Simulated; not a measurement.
# Magnesium, beta-Sn type under PBE: from relaxation to bulk modulus, part 2 of 2

Aim: take magnesium in the beta-Sn type structure, relax it, solve it on a dense k-mesh, switch on spin-orbit coupling, then scale the cell to 7 volumes from 88 to 112 % of the relaxed one and try a fit of the equation of state. The k-meshes are 12×12×8 for the relaxation; 21×21×10 for the dense run; 13×13×6 for spin-orbit coupling; 21×21×10 for the volumes.

DFT, PBE, plane waves (420 eV) with PAW, scalar-relativistic.

### 5 Volume × 0.88

input.yaml reads:

```yaml
crystal:
  lattice:
    - [-2.0651114483, 1.6992443101, 1.5137732897]
    - [1.6992443101, -2.0651114483, 1.5137732897]
    - [3.8104615968, 3.8104615968, -2.1838596234]
  atoms:
    - { symbol: Mg, position: [0.9583535844, 0.0416464156, 0.0] }
    - { symbol: Mg, position: [0.7916464156, 0.2083535844, 0.5] }
hamiltonian:
  xc: pbe
  pseudopotentials:
    kind: paw
    paw:
      Mg: "pseudopotentials/Mg.paw"
basis:
  ecutwfc: 420
  fft_grid_basis: typed
kpoints:
  mp_grid: { grid: [21, 21, 10], shift: [0, 0, 0] }
magnetization:
  spin_polarized: false
scf:
  occupations: { method: fermi_dirac, width: 0.1 }
output:
  stress: true
```

Output (excerpt; [...] marks lines left out):

```text
[...]
Pseudopotentials: kind: paw
Pseudopotential: Mg, paw, valence charge 10, recommended cutoff 420 eV (normal), <dir>
Functional definition: PBE
[...]
Crystal: 2 atoms, lattice volume = 40.419 Å³
Basis set: ecut = 420 eV, 785 PW (Γ)
Bands: 14, of which v1, the nominal top of the filled ones, is band 10 counted from 1 (9 counted from 0)
Symmetry: 4 space group operations
Space group: C2/c (ITA 15), of the structure as read, at distance tolerance 3.4e-5 Å
k-points: 1166 of 4410
[...]
SCF iter   1: F=—  HF=-3847.527289 eV  |F-HF|=—  |Δ(HF+E_count)|=         —  Δρ=8.54e-4  dr2=3.08e-4  ethr=1.77e-3  ⟨swp⟩=5.0  Hψ=81397  notcnv=0
[...]
SCF iter   6: F=-3847.527111 eV  HF=-3847.527111 eV  |F-HF|=4.58e-10  |Δ(HF+E_count)|=   7.30e-8  Δρ=1.80e-6  dr2=1.42e-9  ethr=5.00e-10  ⟨swp⟩=4.0  Hψ=47025  notcnv=0
[...]
SCF converged after 6 iterations
Free energy (F): -3847.527111 eV
[...]
E sigma→0 (E₀):  -3847.515543 eV
Entropy (-TS):   -0.023135 eV (-11.568 meV/atom)
Fermi energy:    6.770669 eV
[...]
--- Stress (GPa, compression-positive) ---
        6.028316       0.305958       0.002994
        0.305958       6.028316       0.002994
        0.002994       0.002994       5.766091
  P = ⅓ Tr σ = 5.9409 GPa (59.409 kbar)
```

Run time: 40 s. Hardware: 1 thread of an x86-64 CPU, shared host; peak memory 0.94 GiB.

### 6 Volume × 0.92

input.yaml, as its differences from that of step 5:

```diff
@@ -2,5 +2,5 @@
   lattice:
-    - [-2.0651114483, 1.6992443101, 1.5137732897]
-    - [1.6992443101, -2.0651114483, 1.5137732897]
-    - [3.8104615968, 3.8104615968, -2.1838596234]
+    - [-2.095938552, 1.7246099051, 1.5363702524]
+    - [1.7246099051, -2.095938552, 1.5363702524]
+    - [3.867342544, 3.867342544, -2.2164593494]
   atoms:
```

Output (excerpt; [...] marks lines left out):

```text
[...]
[... 3 set-up lines as earlier in the session ...]
[...]
Crystal: 2 atoms, lattice volume = 42.256 Å³
Basis set: ecut = 420 eV, 833 PW (Γ)
Bands: 14, of which v1, the nominal top of the filled ones, is band 10 counted from 1 (9 counted from 0)
[... 1 set-up line as earlier in the session ...]
Space group: C2/c (ITA 15), of the structure as read, at distance tolerance 3.5e-5 Å
k-points: 1166 of 4410
[...]
SCF iter   1: F=—  HF=-3847.581347 eV  |F-HF|=—  |Δ(HF+E_count)|=         —  Δρ=9.40e-4  dr2=4.27e-4  ethr=1.77e-3  ⟨swp⟩=5.0  Hψ=81312  notcnv=0
[...]
SCF iter   6: F=-3847.581077 eV  HF=-3847.581077 eV  |F-HF|=2.47e-10  |Δ(HF+E_count)|=   6.51e-8  Δρ=1.36e-6  dr2=6.51e-10  ethr=5.00e-10  ⟨swp⟩=4.0  Hψ=46965  notcnv=0
[...]
SCF converged after 6 iterations
Free energy (F): -3847.581077 eV
[...]
E sigma→0 (E₀):  -3847.569010 eV
Entropy (-TS):   -0.024133 eV (-12.066 meV/atom)
Fermi energy:    6.369010 eV
[...]
--- Stress (GPa, compression-positive) ---
        3.629610       0.276107       0.005475
        0.276107       3.629610       0.005475
        0.005475       0.005475       3.398225
  P = ⅓ Tr σ = 3.5525 GPa (35.525 kbar)
```

Run time: 50 s. Hardware: 1 thread of an x86-64 CPU, shared host; peak memory 0.95 GiB.

### 7 Volume × 0.96

input.yaml, as its differences from that of step 6:

```diff
@@ -2,5 +2,5 @@
   lattice:
-    - [-2.095938552, 1.7246099051, 1.5363702524]
-    - [1.7246099051, -2.095938552, 1.5363702524]
-    - [3.867342544, 3.867342544, -2.2164593494]
+    - [-2.1258845772, 1.7492505185, 1.5583213646]
+    - [1.7492505185, -2.1258845772, 1.5583213646]
+    - [3.9225977599, 3.9225977599, -2.2481273329]
   atoms:
```

Output (excerpt; [...] marks lines left out):

```text
[...]
[... 3 set-up lines as earlier in the session ...]
[...]
Crystal: 2 atoms, lattice volume = 44.094 Å³
Basis set: ecut = 420 eV, 845 PW (Γ)
Bands: 14, of which v1, the nominal top of the filled ones, is band 10 counted from 1 (9 counted from 0)
[... 2 set-up lines as earlier in the session ...]
k-points: 1166 of 4410
[...]
SCF iter   1: F=—  HF=-3847.610596 eV  |F-HF|=—  |Δ(HF+E_count)|=         —  Δρ=9.18e-4  dr2=4.35e-4  ethr=1.77e-3  ⟨swp⟩=5.0  Hψ=81428  notcnv=0
[...]
SCF iter   6: F=-3847.610258 eV  HF=-3847.610258 eV  |F-HF|=2.35e-9  |Δ(HF+E_count)|=   7.31e-9  Δρ=3.18e-6  dr2=2.42e-9  ethr=5.72e-11  ⟨swp⟩=1.9  Hψ=51297  notcnv=0
[...]
SCF converged after 6 iterations
Free energy (F): -3847.610258 eV
[...]
E sigma→0 (E₀):  -3847.597688 eV
Entropy (-TS):   -0.025140 eV (-12.570 meV/atom)
Fermi energy:    5.999123 eV
[...]
--- Stress (GPa, compression-positive) ---
        1.671099       0.251565       0.007791
        0.251565       1.671099       0.007791
        0.007791       0.007791       1.465508
  P = ⅓ Tr σ = 1.6026 GPa (16.026 kbar)
```

It took 39 s on 1 thread of an x86-64 CPU, shared host; peak memory 0.98 GiB.

### 8 Volume × 1.0

input.yaml, as its differences from that of step 7:

```diff
@@ -2,5 +2,5 @@
   lattice:
-    - [-2.1258845772, 1.7492505185, 1.5583213646]
-    - [1.7492505185, -2.1258845772, 1.5583213646]
-    - [3.9225977599, 3.9225977599, -2.2481273329]
+    - [-2.155009903, 1.7732158324, 1.5796708855]
+    - [1.7732158324, -2.155009903, 1.5796708855]
+    - [3.9763386538, 3.9763386538, -2.278927425]
   atoms:
```

Output (excerpt; [...] marks lines left out):

```text
[...]
[... 3 set-up lines as earlier in the session ...]
[...]
Crystal: 2 atoms, lattice volume = 45.931 Å³
Basis set: ecut = 420 eV, 911 PW (Γ)
Bands: 14, of which v1, the nominal top of the filled ones, is band 10 counted from 1 (9 counted from 0)
[... 2 set-up lines as earlier in the session ...]
k-points: 1166 of 4410
[...]
SCF iter   1: F=—  HF=-3847.619568 eV  |F-HF|=—  |Δ(HF+E_count)|=         —  Δρ=8.71e-4  dr2=4.05e-4  ethr=1.77e-3  ⟨swp⟩=5.0  Hψ=81655  notcnv=0
[...]
SCF iter   6: F=-3847.619187 eV  HF=-3847.619187 eV  |F-HF|=2.93e-9  |Δ(HF+E_count)|=   8.37e-9  Δρ=3.29e-6  dr2=2.02e-9  ethr=3.14e-11  ⟨swp⟩=2.0  Hψ=51167  notcnv=0
[...]
SCF converged after 6 iterations
Free energy (F): -3847.619187 eV
[...]
E sigma→0 (E₀):  -3847.606114 eV
Entropy (-TS):   -0.026145 eV (-13.072 meV/atom)
Fermi energy:    5.657324 eV
[...]
--- Stress (GPa, compression-positive) ---
        0.069168       0.230275       0.009811
        0.230275       0.069168       0.009811
        0.009811       0.009811      -0.113894
  P = ⅓ Tr σ = 0.0081 GPa (0.081 kbar)
```

Wall time 43 s (1 thread of an x86-64 CPU, shared host); peak memory 1 GiB.

### 9 Volume × 1.04

input.yaml, as its differences from that of step 8:

```diff
@@ -2,5 +2,5 @@
   lattice:
-    - [-2.155009903, 1.7732158324, 1.5796708855]
-    - [1.7732158324, -2.155009903, 1.5796708855]
-    - [3.9763386538, 3.9763386538, -2.278927425]
+    - [-2.1833685485, 1.7965502956, 1.6004584126]
+    - [1.7965502956, -2.1833685485, 1.6004584126]
+    - [4.0286648999, 4.0286648999, -2.3089167513]
   atoms:
```

Output (excerpt; [...] marks lines left out):

```text
[...]
[... 3 set-up lines as earlier in the session ...]
[...]
Crystal: 2 atoms, lattice volume = 47.768 Å³
Basis set: ecut = 420 eV, 941 PW (Γ)
Bands: 14, of which v1, the nominal top of the filled ones, is band 10 counted from 1 (9 counted from 0)
[... 2 set-up lines as earlier in the session ...]
k-points: 1166 of 4410
[...]
SCF iter   1: F=—  HF=-3847.611961 eV  |F-HF|=—  |Δ(HF+E_count)|=         —  Δρ=8.50e-4  dr2=4.00e-4  ethr=1.77e-3  ⟨swp⟩=5.0  Hψ=81668  notcnv=0
[...]
SCF iter   6: F=-3847.611554 eV  HF=-3847.611554 eV  |F-HF|=1.36e-9  |Δ(HF+E_count)|=   3.37e-9  Δρ=2.16e-6  dr2=7.83e-10  ethr=3.13e-11  ⟨swp⟩=1.8  Hψ=50391  notcnv=0
[...]
SCF converged after 6 iterations
Free energy (F): -3847.611554 eV
[...]
E sigma→0 (E₀):  -3847.597983 eV
Entropy (-TS):   -0.027140 eV (-13.570 meV/atom)
Fermi energy:    5.340440 eV
[...]
--- Stress (GPa, compression-positive) ---
       -1.241077       0.211711       0.011475
        0.211711      -1.241077       0.011475
        0.011475       0.011475      -1.404577
  P = ⅓ Tr σ = -1.2956 GPa (-12.956 kbar)
```

It took 56 s on 1 thread of an x86-64 CPU, shared host; peak memory 1 GiB.

### 10 Volume × 1.08

input.yaml, as its differences from that of step 9:

```diff
@@ -2,5 +2,5 @@
   lattice:
-    - [-2.1833685485, 1.7965502956, 1.6004584126]
-    - [1.7965502956, -2.1833685485, 1.6004584126]
-    - [4.0286648999, 4.0286648999, -2.3089167513]
+    - [-2.2110090594, 1.819293853, 1.6207195308]
+    - [1.819293853, -2.2110090594, 1.6207195308]
+    - [4.0796660723, 4.0796660723, -2.3381466486]
   atoms:
```

Output (excerpt; [...] marks lines left out):

```text
[...]
[... 3 set-up lines as earlier in the session ...]
[...]
Crystal: 2 atoms, lattice volume = 49.605 Å³
Basis set: ecut = 420 eV, 989 PW (Γ)
Bands: 14, of which v1, the nominal top of the filled ones, is band 10 counted from 1 (9 counted from 0)
[... 1 set-up line as earlier in the session ...]
Space group: C2/c (ITA 15), of the structure as read, at distance tolerance 3.7e-5 Å
k-points: 1166 of 4410
[...]
SCF iter   1: F=—  HF=-3847.590794 eV  |F-HF|=—  |Δ(HF+E_count)|=         —  Δρ=8.64e-4  dr2=4.31e-4  ethr=1.77e-3  ⟨swp⟩=5.0  Hψ=81871  notcnv=0
[...]
SCF iter   6: F=-3847.590385 eV  HF=-3847.590385 eV  |F-HF|=5.46e-12  |Δ(HF+E_count)|=   2.69e-9  Δρ=2.50e-7  dr2=1.84e-11  ethr=3.28e-11  ⟨swp⟩=1.6  Hψ=49931  notcnv=0
[...]
SCF converged after 6 iterations
Free energy (F): -3847.590385 eV
[...]
E sigma→0 (E₀):  -3847.576325 eV
Entropy (-TS):   -0.028119 eV (-14.060 meV/atom)
Fermi energy:    5.045776 eV
[...]
--- Stress (GPa, compression-positive) ---
       -2.311716       0.194934       0.012700
        0.194934      -2.311716       0.012700
        0.012700       0.012700      -2.457856
  P = ⅓ Tr σ = -2.3604 GPa (-23.604 kbar)
```

Run time: 55 s. Hardware: 1 thread of an x86-64 CPU, shared host; peak memory 1 GiB.

### 11 Volume × 1.12

input.yaml, as its differences from that of step 10:

```diff
@@ -2,5 +2,5 @@
   lattice:
-    - [-2.2110090594, 1.819293853, 1.6207195308]
-    - [1.819293853, -2.2110090594, 1.6207195308]
-    - [4.0796660723, 4.0796660723, -2.3381466486]
+    - [-2.2379752421, 1.8414825502, 1.6404863512]
+    - [1.8414825502, -2.2379752421, 1.6404863512]
+    - [4.1294230014, 4.1294230014, -2.3666634426]
   atoms:
```

Output (excerpt; [...] marks lines left out):

```text
[...]
[... 3 set-up lines as earlier in the session ...]
[...]
Crystal: 2 atoms, lattice volume = 51.443 Å³
Basis set: ecut = 420 eV, 1001 PW (Γ)
Bands: 14, of which v1, the nominal top of the filled ones, is band 10 counted from 1 (9 counted from 0)
[... 2 set-up lines as earlier in the session ...]
k-points: 1166 of 4410
[...]
SCF iter   1: F=—  HF=-3847.558595 eV  |F-HF|=—  |Δ(HF+E_count)|=         —  Δρ=8.87e-4  dr2=4.79e-4  ethr=1.77e-3  ⟨swp⟩=5.0  Hψ=81876  notcnv=0
[...]
SCF iter   6: F=-3847.558172 eV  HF=-3847.558172 eV  |F-HF|=1.16e-10  |Δ(HF+E_count)|=   6.18e-9  Δρ=5.59e-7  dr2=5.80e-11  ethr=6.87e-11  ⟨swp⟩=1.6  Hψ=49903  notcnv=0
[...]
SCF converged after 6 iterations
Free energy (F): -3847.558172 eV
[...]
E sigma→0 (E₀):  -3847.543633 eV
Entropy (-TS):   -0.029078 eV (-14.539 meV/atom)
Fermi energy:    4.771008 eV
[...]
--- Stress (GPa, compression-positive) ---
       -3.184363       0.179618       0.013565
        0.179618      -3.184363       0.013565
        0.013565       0.013565      -3.315162
  P = ⅓ Tr σ = -3.2280 GPa (-32.280 kbar)
```

Wall time 46 s (1 thread of an x86-64 CPU, shared host); peak memory 1.1 GiB.

### 12 Fitting the volumes

The cell was scaled evenly, with its shape and the fractional positions fixed.

```csv
V (Å³/atom),E − E₀ (meV/atom),P from the stress (GPa),P from the fit (GPa)
20.210,45.3,5.94,5.91
21.128,18.5,3.55,3.51
22.047,4.2,1.60,1.56
22.965,0.0,0.01,-0.04
23.884,4.1,-1.30,-1.34
24.803,14.9,-2.36,-2.40
25.721,31.2,-3.23,-3.28
```

Fit (Birch-Murnaghan, third order): V₀ = 22.943 Å³/atom, B₀ = 36 GPa, B₀′ = 4.0, largest residual 0.01 meV/atom.

### 13 What came out

This closing draws on all 2 parts.

```
                      quantity                                              value
space group (spins left aside)                                      C2/c (No. 15)
             conventional cell  a = 3.205 Å, b = 5.555 Å, c = 5.159 Å, β = 90.13°
                        volume                                     22.965 Å³/atom
             shortest distance                                            3.172 Å
               gap on the mesh                       none (levels filled in part)
               relative to hcp                                        -2 meV/atom
                   V₀, B₀, B₀′                        22.943 Å³/atom, 36 GPa, 4.0
```

From the guessed start the volume shrank by 5.9 % in 25 steps. The cell has left its prototype: it ends as hcp. What follows belongs to that structure, not to the type named at the start. The mesh has less symmetry than the lattice, which may have let the distortion in. It lies 2 meV/atom below the element's reference form at the same level (hcp, from a run of its own), within what mesh and smearing can decide. No gap shows: it is a metal or semimetal at this level. The total energy of the spin-orbit run (on a coarser mesh) lies -35 meV/atom from the scalar one; mesh and treatment of the core enter this figure, so it is no spin-orbit energy. B₀ comes out at 36 GPa; letting shape and positions relax at each volume could only lower it.
